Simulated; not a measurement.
# Ga16BiP15: levels at named points, part 2 of 4

Aim: the band edges of Ga16BiP15 at several levels of theory, all at one geometry, and what each level costs.

DFT PBEsol, scalar-relativistic, plane waves, PAW. Earlier steps stand in the parts before. Steps at another level of theory say so in their titles or inputs.

## Step 4: Full relaxation

input.yaml

```yaml
crystal:
  lattice:
    - [-5.4901717439, 5.4901717439, -5.4901717439]
    - [5.4901717439, 5.4901717439, 5.4901717439]
    - [5.4901717439, -5.4901717439, -5.4901717439]
  atoms:
    - { symbol: Ga, position: [0.25, -0.0251485733, 0.75] }
    - { symbol: Ga, position: [-0.0251485733, 0.25, 0.75] }
    - { symbol: Ga, position: [0.4960480276, -0.0022975693, 0.4977024307] }
    - { symbol: Ga, position: [0.7483455969, 0.5022975693, 0.75] }
    - { symbol: Ga, position: [0.25, 0.25, 0.4748514267] }
    - { symbol: Ga, position: [0.5022975693, 0.7483455969, 0.75] }
    - { symbol: Ga, position: [-0.0022975693, 0.4960480276, 0.4977024307] }
    - { symbol: Ga, position: [0.7516544031, 0.0039519724, 0.2516544031] }
    - { symbol: Ga, position: [0.5022975693, 0.25, 0.2483455969] }
    - { symbol: Ga, position: [0.7516544031, 0.7516544031, 0.5039519724] }
    - { symbol: Ga, position: [-0.0022975693, -0.0022975693, -0.0039519724] }
    - { symbol: Ga, position: [0.25, 0.5022975693, 0.2483455969] }
    - { symbol: Ga, position: [0.0039519724, 0.7516544031, 0.2516544031] }
    - { symbol: Ga, position: [0.7483455969, 0.25, 0.0022975693] }
    - { symbol: Ga, position: [0.5251485733, 0.5251485733, 0.0251485733] }
    - { symbol: Ga, position: [0.25, 0.7483455969, 0.0022975693] }
    - { symbol: Bi, position: [0.25, 0.25, 0.75] }
    - { symbol: P, position: [-0.0035779946, 0.503412804, 0.75] }
    - { symbol: P, position: [0.503412804, 0.25, 0.4964220054] }
    - { symbol: P, position: [0.75, 0.75, 0.75] }
    - { symbol: P, position: [0.25, 0.503412804, 0.4964220054] }
    - { symbol: P, position: [0.503412804, -0.0035779946, 0.75] }
    - { symbol: P, position: [-0.003412804, 0.7430092015, 0.496587196] }
    - { symbol: P, position: [0.75, 0.25, 0.25] }
    - { symbol: P, position: [0.5035779946, 0.5035779946, 0.2569907985] }
    - { symbol: P, position: [0.7430092015, -0.003412804, 0.496587196] }
    - { symbol: P, position: [-0.0035779946, 0.25, 0.003412804] }
    - { symbol: P, position: [0.25, 0.75, 0.25] }
    - { symbol: P, position: [-0.003412804, -0.003412804, 0.2430092015] }
    - { symbol: P, position: [0.7569907985, 0.5035779946, 0.0035779946] }
    - { symbol: P, position: [0.5035779946, 0.7569907985, 0.0035779946] }
    - { symbol: P, position: [0.25, -0.0035779946, 0.003412804] }
basis:
  ecutwfc: 420
kpoints:
  mp_grid: { grid: [4, 4, 4] }
hamiltonian:
  xc: pbesol
scf:
  occupations: { method: gaussian, width: 0.02 }
output:
  forces: true
  stress: true
  eigenvalues: true
relax:
  adjacent_minimum: "off"
  f_tol: 0.005
  max_steps: 80
  cell: { stress_tol: 0.05 }
```

Launch:

```bash
$ dft run input.yaml --threads 8 --pin off --max-ram 22528MiB --backend cpu --events-out ev --progress --plain --runs-dir out
```

Output:

```text
Warning: RAYON_NUM_THREADS=8 ignored (pool sized by the plan → 8); use --threads N
Engine: dft, x86_64-unknown-linux-gnu
Pseudopotentials: kind: paw
Pseudopotential: Ga, paw, valence charge 13, recommended cutoff 420 eV (normal), Ga.paw
Pseudopotential: Bi, paw, valence charge 15, recommended cutoff 420 eV (normal), Bi.paw
Pseudopotential: P, paw, valence charge 5, recommended cutoff 420 eV (normal), P.paw
Functional definition: PBEsol
  exchange = pbesol_x
  correlation = pbesol_c
Crystal: 32 atoms, lattice volume = 661.939 Å³
Basis set: ecut = 420 eV, 12887 PW (Γ), exchange–correlation on 128×128×128 points (8 copies of the dense FFT grid, shifted against one another)
Bands: 181, of which v1, the nominal top of the filled ones, is band 149 counted from 1 (148 counted from 0)
Symmetry: 24 space group operations
Space group: I-43m (ITA 217), of the structure as read, at distance tolerance 8.7e-5 Å
k-points: 8 of 64 (time reversal used)
Non-local potential: Ga, projectors of the file, l = 0: 2, l = 1: 2, l = 2: 3, l = 3: 1
Non-local potential: Bi, projectors of the file, l = 0: 2, l = 1: 2, l = 2: 2, l = 3: 2
Non-local potential: P, projectors of the file, l = 0: 2, l = 1: 2, l = 2: 2
PAW form: soft (Blöchl's): semilocal exchange-correlation on the pseudo side does not see the compensation charge
PAW frozen core: Ga, regenerated for the run's functional, and the local potential with it (the file was generated under x = pbe(κ = 0.804, μ = 0.2195149727645171), c = pbe(β = 0.06672455060314922))
PAW frozen core: Bi, regenerated for the run's functional, and the local potential with it (the file was generated under x = pbe(κ = 0.804, μ = 0.2195149727645171), c = pbe(β = 0.06672455060314922))
PAW frozen core: P, regenerated for the run's functional, and the local potential with it (the file was generated under x = pbe(κ = 0.804, μ = 0.2195149727645171), c = pbe(β = 0.06672455060314922))
PAW one-centre angular grid: Ga, 590 points (default); XC on 64 Gauss nodes
PAW one-centre angular grid: Bi, 590 points (default); XC on 64 Gauss nodes
PAW one-centre angular grid: P, 110 points (default); XC on 64 Gauss nodes
Initial density: superposition of atomic densities (neutral atoms: chi_scale 0, normalization atom), corrected by the library's trained network
Initial wavefunctions: pseudopotential atomic-orbital guess
Functional: x = pbesol(κ = 0.804, μ = 0.12345679012345678), c = pbesol(β = 0.046)
SCF iter   1: F=—  HF=-83245.309137 eV  |F-HF|=—  |Δ(HF+E_count)|=         —  Δρ=4.59e-3  dr2=2.02e-1  ethr=1.77e-3  ⟨swp⟩=7.8  Hψ=5869  notcnv=0  defer=29
preconditioner: auto → Resta (q_TF=auto, 2.388 Å⁻¹)  ε∞=4.1  [insulator: Δε(μ)=1.016 eV  Ē_g=14.140 eV  σ=0.020 eV  W_gap=1.00  n_scr=140 (ndim 8)  ℏωp=24.9 eV  f_vac=0.013  D(μ)=0.00/eV (n_scr^D=0)  ε∞_Penn≈4.1]
SCF iter   2: F=—  HF=-83245.257319 eV  |F-HF|=—  |Δ(HF+E_count)|=   5.18e-2  Δρ=2.01e-3  dr2=4.51e-2  ethr=6.77e-5  ⟨swp⟩=2.4  Hψ=2242  notcnv=0  defer=215
SCF iter   3: F=—  HF=-83245.249660 eV  |F-HF|=—  |Δ(HF+E_count)|=   7.66e-3  Δρ=5.86e-4  dr2=3.34e-3  ethr=1.51e-5  ⟨swp⟩=2.0  Hψ=1784  notcnv=0  defer=215
SCF iter   4: F=—  HF=-83245.249523 eV  |F-HF|=—  |Δ(HF+E_count)|=   1.37e-4  Δρ=3.23e-4  dr2=7.79e-4  ethr=1.12e-6  ⟨swp⟩=2.0  Hψ=2388  notcnv=0  defer=215
SCF iter   5: F=—  HF=-83245.249710 eV  |F-HF|=—  |Δ(HF+E_count)|=   1.87e-4  Δρ=7.81e-5  dr2=5.34e-5  ethr=2.62e-7  ⟨swp⟩=2.0  Hψ=2385  notcnv=0  defer=215
SCF iter   6: F=—  HF=-83245.250026 eV  |F-HF|=—  |Δ(HF+E_count)|=   3.16e-4  Δρ=2.31e-5  dr2=3.42e-6  ethr=1.79e-8  ⟨swp⟩=2.8  Hψ=2438  notcnv=0  defer=215
SCF iter   7: F=—  HF=-83245.250030 eV  |F-HF|=—  |Δ(HF+E_count)|=   3.88e-6  Δρ=4.25e-6  dr2=1.33e-7  ethr=1.15e-9  ⟨swp⟩=2.9  Hψ=2452  notcnv=0  defer=215
SCF iter   8: F=-83245.250030 eV  HF=-83245.250030 eV  |F-HF|=3.19e-8  |Δ(HF+E_count)|=   1.14e-7  Δρ=2.06e-6  dr2=2.37e-8  ethr=3.36e-11  ⟨swp⟩=13.0  Hψ=7315  notcnv=0
SCF 1 converged in 8 iterations: F = -83245.250030 eV  dr2 = 2.37e-8
relax step   1: F+E_penalty+E_count = -83245.25003002 eV  Δ(F+E_penalty+E_count) = +0.000e0 eV  max|allowed force component| = 5.136e-3 eV/Å  Δτ_max = 0.0000 Å  P = -0.031 GPa  Ω = 661.939 Å³  (8 SCF iters, dr2 threshold 1.00e-7 eV, accepted)
[... 12 lines left out ...]
relax step   2: F+E_penalty+E_count = -83245.25012317 eV  Δ(F+E_penalty+E_count) = -9.315e-5 eV  max|allowed force component| = 1.888e-3 eV/Å  Δτ_max = 0.0007 Å  P = -0.005 GPa  Ω = 661.736 Å³  energy of the carried Pulay correction = +4.977e-5 eV  (6 SCF iters, dr2 threshold 1.65e-9 eV, accepted)
[... 9 lines left out ...]
relax step   3: F+E_penalty+E_count = -83245.25000382 eV  Δ(F+E_penalty+E_count) = +1.194e-4 eV  max|allowed force component| = 1.885e-3 eV/Å  Δτ_max = 0.0000 Å  P = -0.005 GPa  Ω = 661.736 Å³  stress off target by 5.20e-3 GPa  SCF on the basis re-selected at this cell (its energy is not comparable with the rows above)  (4 SCF iters)
basis re-selected at this cell: Δ(F+E_penalty+E_count) = +1.194e-4 eV, ΔP = +0.000 GPa vs the last step (what re-selecting the basis moved, of the pressure what is left beyond the Pulay correction that the steps carried, after the strain that the cell walked since its last selection, with what the two solves' SCF thresholds leave and, on support functions, any second-order correction that the steps lacked; it is no measure of the basis error at this ecutwfc). This SCF's stress stands 5.20e-3 GPa from its target on what of the cell is left free (relax.cell.stress_tol is 5.00e-2 GPa) and its largest allowed force component is 1.89e-3 eV/Å (relax.f_tol is 5.00e-3 eV/Å): within both
SCF converged after 4 iterations
Free energy (F): -83245.250004 eV
Harris-Foulkes:  -83245.250004 eV  (|F-HF|=1.46e-11)
Internal energy: -83245.250004 eV  (E = F + TS)
E sigma→0 (E₀):  -83245.250004 eV
Fermi energy:    7.840035 eV
--- Per-component energies (eV) ---
  E_band       = -1064.776063
  E_kinetic    = 3212.720384
  E_local      = -36799.467314  (includes V_loc(G=0)·N_el)
  E_nonlocal   = 7885.738593
  E_hartree    = 16801.697881
  E_xc         = -2163.446089
  E_vxc        = -1987.099787  (∫ρ·V_xc dr)
  E_paw        = -50013.268539  (= ΣΔE_a)
  E_vpaw       = -6980.061703  (= ΣTr[D̂ρ^β])
  E_aug_tail   = -0.002144  (compensation charges beyond the density's cutoff)
  E_ewald      = -22183.811614
  E_core_change = 14.588838  (= ΣΔE_core)
  E_smearing   = -0.000000  (= −TS)
  E_closure    = 0.000000  (closes the sum)
  Σ components = -83245.250004   (vs F -83245.250004, Δ=0.00e0)
--- Forces (eV/Å), atoms counted from 1 ---
  atom   1  Ga    -0.00188547    -0.00188547    -0.00188547
  atom   2  Ga     0.00188547    -0.00188547     0.00188547
  atom   3  Ga    -0.00052916     0.00023244    -0.00023244
  atom   4  Ga    -0.00023244     0.00052916    -0.00023244
  atom   5  Ga    -0.00188547     0.00188547     0.00188547
  atom   6  Ga     0.00023244     0.00052916     0.00023244
  atom   7  Ga     0.00023244     0.00023244     0.00052916
  atom   8  Ga    -0.00023244    -0.00023244     0.00052916
  atom   9  Ga     0.00023244    -0.00023244    -0.00052916
  atom  10  Ga    -0.00023244    -0.00052916     0.00023244
  atom  11  Ga     0.00023244    -0.00052916    -0.00023244
  atom  12  Ga     0.00052916    -0.00023244    -0.00023244
  atom  13  Ga    -0.00052916    -0.00023244     0.00023244
  atom  14  Ga    -0.00023244     0.00023244    -0.00052916
  atom  15  Ga     0.00188547     0.00188547    -0.00188547
  atom  16  Ga     0.00052916     0.00023244     0.00023244
  atom  17  Bi    -0.00000000     0.00000000     0.00000000
  atom  18  P     -0.00039846    -0.00024228    -0.00039846
  atom  19  P      0.00039846    -0.00039846     0.00024228
  atom  20  P     -0.00000000     0.00000000    -0.00000000
  atom  21  P     -0.00024228    -0.00039846    -0.00039846
  atom  22  P      0.00039846    -0.00024228     0.00039846
  atom  23  P      0.00039846     0.00039846    -0.00024228
  atom  24  P     -0.00000000     0.00000000    -0.00000000
  atom  25  P     -0.00039846     0.00024228     0.00039846
  atom  26  P      0.00024228     0.00039846    -0.00039846
  atom  27  P     -0.00039846     0.00039846     0.00024228
  atom  28  P     -0.00000000     0.00000000     0.00000000
  atom  29  P      0.00039846     0.00024228    -0.00039846
  atom  30  P      0.00024228    -0.00039846     0.00039846
  atom  31  P     -0.00039846    -0.00039846    -0.00024228
  atom  32  P     -0.00024228     0.00039846     0.00039846
  max |Σ_I F_I| component: 1.03e-16 eV/Å
--- Stress (GPa, compression-positive) ---
       -0.005199       0.000000      -0.000000
        0.000000      -0.005199       0.000000
        0.000000       0.000000      -0.005199
  P = ⅓ Tr σ = -0.0052 GPa (-0.052 kbar)
--- Band table (eV; the first three rows and the last of 8) ---
  k-point 0: bands = ["-14.4828", "-14.4828", "-14.4828", "-14.4250", "-14.4250", "-7.5591", "-7.5376", "-7.5376", "-7.5291", "-7.5291", "-7.5115", "-7.5115", "-7.5115", "-7.5001", "-7.5001", "-7.5001", "-7.4876", "-7.4876", "-7.4876", "-7.4337", "-7.4337", "-7.4337", "-7.4180", "-7.4166", "-7.4166", "-7.4166", "-7.4122", "-7.4122", "-7.4122", "-7.4112", "-7.4112", "-7.4085", "-7.4085", "-7.4085", "-7.4022", "-7.3973", "-7.3941", "-7.3941", "-7.3941", "-7.3920", "-7.3920", "-7.3920", "-7.3730", "-7.3730", "-7.3730", "-7.3519", "-7.3519", "-7.3494", "-7.3494", "-7.3494", "-7.3486", "-7.3485", "-7.3485", "-7.3485", "-7.3475", "-7.3475", "-7.3475", "-7.3446", "-7.3446", "-7.3446", "-7.3442", "-7.3442", "-7.3404", "-7.3303", "-7.3303", "-7.3303", "-7.3138", "-7.3138", "-7.3138", "-7.3079", "-7.3079", "-7.3079", "-7.3051", "-7.3051", "-7.3008", "-7.3008", "-7.3008", "-7.2449", "-7.2449", "-7.2449", "-7.2416", "-7.2416", "-7.2416", "-7.2411", "-7.2411", "-5.3574", "-3.5303", "-3.5303", "-3.5293", "-3.5293", "-3.5293", "-3.5175", "-3.5001", "-3.5001", "-3.5001", "-3.4181", "-3.4181", "-3.4181", "-2.4392", "-2.4075", "-2.4075", "0.3621", "0.3621", "0.3621", "1.5910", "1.5910", "1.5910", "1.6679", "1.6679", "1.6679", "1.6786", "1.6786", "1.7344", "1.8318", "1.8318", "1.8318", "3.5943", "3.5943", "3.6688", "3.6688", "3.6688", "3.7031", "3.7031", "3.7031", "3.7062", "3.9078", "3.9078", "3.9078", "4.4353", "4.4353", "4.4353", "4.5317", "4.5317", "4.5317", "5.7817", "5.7817", "5.7817", "5.8484", "5.8730", "5.8730", "5.8730", "5.9461", "5.9461", "6.3407", "6.3407", "6.3407", "7.3099", "7.3099", "7.3099", "8.3697", "8.7110", "8.7110", "8.7950", "8.8190", "8.8190", "8.8190", "10.0465", "10.0465", "10.0465", "10.0472", "10.0472", "10.0472", "10.2769", "10.3247", "10.3247", "10.3341", "10.3341", "10.3341", "10.9911", "10.9911", "10.9911", "12.4911", "12.5153", "12.5153", "12.5153", "12.5420", "12.5420", "12.5420", "12.6058", "12.6058", "12.7276"]
[... 3 lines left out ...]
--- Relaxed structure (2 steps of the walk, 2 accepted, 1 SCFs on fresh bases) ---
  F+E_penalty+E_count = -83245.25000382 eV   max|allowed force component| = 1.885e-3 eV/Å   (the final SCF, on the basis selected at the relaxed cell)
  cell:  # Å, volume = 661.7364 Å³
    - [-5.489612236343468, 5.489612236343468, -5.489612236343468]
    - [5.489612236343468, 5.489612236343468, 5.489612236343468]
    - [5.489612236343468, -5.489612236343468, -5.489612236343468]
  atoms:
    - { symbol: Ga, position: [0.25, -0.025102853004658726, 0.7499999999999999] }
    - { symbol: Ga, position: [-0.025102853004658726, 0.25, 0.7499999999999999] }
    - { symbol: Ga, position: [0.49599881693520304, -0.0022905665633150647, 0.4977094334366849] }
    - { symbol: Ga, position: [0.748289383498518, 0.502290566563315, 0.75] }
    - { symbol: Ga, position: [0.24999999999999994, 0.24999999999999994, 0.4748971469953412] }
    - { symbol: Ga, position: [0.502290566563315, 0.748289383498518, 0.75] }
    - { symbol: Ga, position: [-0.0022905665633150647, 0.49599881693520304, 0.4977094334366849] }
    - { symbol: Ga, position: [0.7517106165014816, 0.004001183064796882, 0.25171061650148185] }
    - { symbol: Ga, position: [0.502290566563315, 0.25, 0.2482893834985181] }
    - { symbol: Ga, position: [0.7517106165014817, 0.7517106165014817, 0.5040011830647969] }
    - { symbol: Ga, position: [-0.002290566563315028, -0.002290566563315028, -0.004001183064796909] }
    - { symbol: Ga, position: [0.25, 0.502290566563315, 0.2482893834985181] }
    - { symbol: Ga, position: [0.004001183064796882, 0.7517106165014816, 0.25171061650148185] }
    - { symbol: Ga, position: [0.748289383498518, 0.24999999999999997, 0.002290566563315083] }
    - { symbol: Ga, position: [0.5251028530046585, 0.5251028530046585, 0.025102853004658705] }
    - { symbol: Ga, position: [0.24999999999999997, 0.748289383498518, 0.002290566563315083] }
    - { symbol: Bi, position: [0.24999999999999994, 0.24999999999999994, 0.7499999999999999] }
    - { symbol: P, position: [-0.0036578123123186673, 0.5033786458035138, 0.75] }
    - { symbol: P, position: [0.5033786458035138, 0.24999999999999997, 0.49634218768768124] }
    - { symbol: P, position: [0.7499999999999999, 0.7499999999999999, 0.7499999999999999] }
    - { symbol: P, position: [0.24999999999999997, 0.5033786458035138, 0.49634218768768124] }
    - { symbol: P, position: [0.5033786458035138, -0.0036578123123186673, 0.75] }
    - { symbol: P, position: [-0.0033786458035139355, 0.7429635418841676, 0.4966213541964861] }
    - { symbol: P, position: [0.7499999999999999, 0.24999999999999992, 0.24999999999999992] }
    - { symbol: P, position: [0.5036578123123185, 0.5036578123123185, 0.2570364581158325] }
    - { symbol: P, position: [0.7429635418841676, -0.0033786458035139355, 0.4966213541964861] }
    - { symbol: P, position: [-0.0036578123123186396, 0.25, 0.0033786458035138522] }
    - { symbol: P, position: [0.24999999999999992, 0.7499999999999999, 0.24999999999999992] }
    - { symbol: P, position: [-0.0033786458035139078, -0.0033786458035139078, 0.2429635418841675] }
    - { symbol: P, position: [0.7570364581158324, 0.5036578123123185, 0.003657812312318612] }
    - { symbol: P, position: [0.5036578123123185, 0.7570364581158324, 0.003657812312318612] }
    - { symbol: P, position: [0.25, -0.0036578123123186396, 0.0033786458035138522] }
```

Wall time 51 s (8 threads of Intel Xeon Platinum 8259CL at 2.50GHz (Skylake/Cascade Lake), shared host); peak memory 3.7 GiB.

Relaxation path:

```csv
step,E - E(step 1) (eV/cell),largest force component (eV/Å),pressure (GPa),volume (Å³)
1,0.0000,0.0051,-0.03,661.94
2,-0.0001,0.0019,-0.01,661.74
3,0.0000,0.0019,-0.01,661.74
```

Step 1 is the start. Step 3 repeats the geometry before it on a plane-wave basis chosen anew for that cell, so its energy need not be comparable with the rows above.

|  | before | after | change |
| --- | --- | --- | --- |
| a (Å) | 9.509 | 9.508 | 0.0 % |
| b (Å) | 9.509 | 9.508 | 0.0 % |
| c (Å) | 9.509 | 9.508 | 0.0 % |
| volume (Å³/atom) | 20.69 | 20.68 | 0.0 % |
| shortest distance (Å) | 2.349 | 2.349 | 0.0 % |
| space group (0.01 Å) | I-43m | I-43m | same |

The run keeps the 24 symmetry operations of the start, so it could not have lowered the symmetry.

## Step 5: Band edges over the whole zone

input.yaml

```yaml
crystal:
  lattice:
    - [-5.4896122363, 5.4896122363, -5.4896122363]
    - [5.4896122363, 5.4896122363, 5.4896122363]
    - [5.4896122363, -5.4896122363, -5.4896122363]
  atoms:
    - { symbol: Ga, position: [0.25, -0.025102853, 0.75] }
    - { symbol: Ga, position: [-0.025102853, 0.25, 0.75] }
    - { symbol: Ga, position: [0.4959988169, -0.0022905666, 0.4977094334] }
    - { symbol: Ga, position: [0.7482893835, 0.5022905666, 0.75] }
    - { symbol: Ga, position: [0.25, 0.25, 0.474897147] }
    - { symbol: Ga, position: [0.5022905666, 0.7482893835, 0.75] }
    - { symbol: Ga, position: [-0.0022905666, 0.4959988169, 0.4977094334] }
    - { symbol: Ga, position: [0.7517106165, 0.0040011831, 0.2517106165] }
    - { symbol: Ga, position: [0.5022905666, 0.25, 0.2482893835] }
    - { symbol: Ga, position: [0.7517106165, 0.7517106165, 0.5040011831] }
    - { symbol: Ga, position: [-0.0022905666, -0.0022905666, -0.0040011831] }
    - { symbol: Ga, position: [0.25, 0.5022905666, 0.2482893835] }
    - { symbol: Ga, position: [0.0040011831, 0.7517106165, 0.2517106165] }
    - { symbol: Ga, position: [0.7482893835, 0.25, 0.0022905666] }
    - { symbol: Ga, position: [0.525102853, 0.525102853, 0.025102853] }
    - { symbol: Ga, position: [0.25, 0.7482893835, 0.0022905666] }
    - { symbol: Bi, position: [0.25, 0.25, 0.75] }
    - { symbol: P, position: [-0.0036578123, 0.5033786458, 0.75] }
    - { symbol: P, position: [0.5033786458, 0.25, 0.4963421877] }
    - { symbol: P, position: [0.75, 0.75, 0.75] }
    - { symbol: P, position: [0.25, 0.5033786458, 0.4963421877] }
    - { symbol: P, position: [0.5033786458, -0.0036578123, 0.75] }
    - { symbol: P, position: [-0.0033786458, 0.7429635419, 0.4966213542] }
    - { symbol: P, position: [0.75, 0.25, 0.25] }
    - { symbol: P, position: [0.5036578123, 0.5036578123, 0.2570364581] }
    - { symbol: P, position: [0.7429635419, -0.0033786458, 0.4966213542] }
    - { symbol: P, position: [-0.0036578123, 0.25, 0.0033786458] }
    - { symbol: P, position: [0.25, 0.75, 0.25] }
    - { symbol: P, position: [-0.0033786458, -0.0033786458, 0.2429635419] }
    - { symbol: P, position: [0.7570364581, 0.5036578123, 0.0036578123] }
    - { symbol: P, position: [0.5036578123, 0.7570364581, 0.0036578123] }
    - { symbol: P, position: [0.25, -0.0036578123, 0.0033786458] }
basis:
  ecutwfc: 420
kpoints:
  mp_grid: { grid: [4, 4, 4] }
  band_path: { path: [VBM, CBM], npoints: 2 }
hamiltonian:
  xc: pbesol
scf:
  occupations: { method: gaussian, width: 0.02 }
output:
  forces: true
  stress: true
  eigenvalues: true
```

Launch:

```bash
$ dft run input.yaml --threads 8 --pin off --max-ram 22528MiB --backend cpu --events-out ev --progress --plain --runs-dir out
```

Output (excerpt; [...] marks lines left out):

```text
Warning: RAYON_NUM_THREADS=8 ignored (pool sized by the plan → 8); use --threads N
[...]
[... 5 set-up lines as earlier in the session ...]
[...]
Crystal: 32 atoms, lattice volume = 661.736 Å³
[...]
  atom   5  Ga    -0.00188122     0.00188122     0.00188122
  atom   6  Ga     0.00023411     0.00052334     0.00023411
  atom   7  Ga     0.00023411     0.00023411     0.00052334
  atom   8  Ga    -0.00023411    -0.00023411     0.00052334
[...]
--- Stress (GPa, compression-positive) ---
       -0.005215       0.000000      -0.000000
        0.000000      -0.005215       0.000000
       -0.000000       0.000000      -0.005215
  P = ⅓ Tr σ = -0.0052 GPa (-0.052 kbar)
--- Band table (eV; the first three rows and the last of 8) ---
[...]
```

It took 1.7 min on 8 threads of Intel Xeon Platinum 8259CL at 2.50GHz (Skylake/Cascade Lake), shared host; peak memory 5.8 GiB.

(Part 2 of 4 ends here.)
